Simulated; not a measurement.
# YPd3: a trial structure relaxed, part 2 of 2

Where does YPd3 go from the start given, BiF3 (D0_3) type (Fm-3m, No. 225)?

DFT PBE, scalar-relativistic, plane waves, PAW. The steps go on from the part before.

**5. Results**

This closing draws on all 2 parts. Changes of volume or cell count from the first structure of part 1.

Formation energies count from the elements, computed with the same settings in runs not shown here.

```
                          quantity                                                                      value
               cell (conventional)  a = 6.613 Å, b = 6.613 Å, c = 6.613 Å, α = 90.00°, β = 90.00°, γ = 90.00°
                       space group                                                            Fm-3m (No. 225)
                            volume                                                              18.08 Å³/atom
                   gap on the mesh                                                               none (metal)
formation energy from the elements                                                             -0.702 eV/atom
```

**Reading.** The space group stayed Fm-3m, and from the first guess the volume went from 18.01 to 18.08 Å³/atom. With -0.70 eV/atom it lies under the elements, which doesn't yet make it stable against other compounds of them.

Cost: 3 timed runs behind this (inputs of 4 atoms) took 2 to 43 s of wall time each, on one thread of Arm Neoverse V2. For example: PBE single point, 2 s; PBE cell relaxation, 43 s. The times give a sense of scale, and aren't a controlled comparison. The hosts were shared, so the times are rough. The program was a development build.
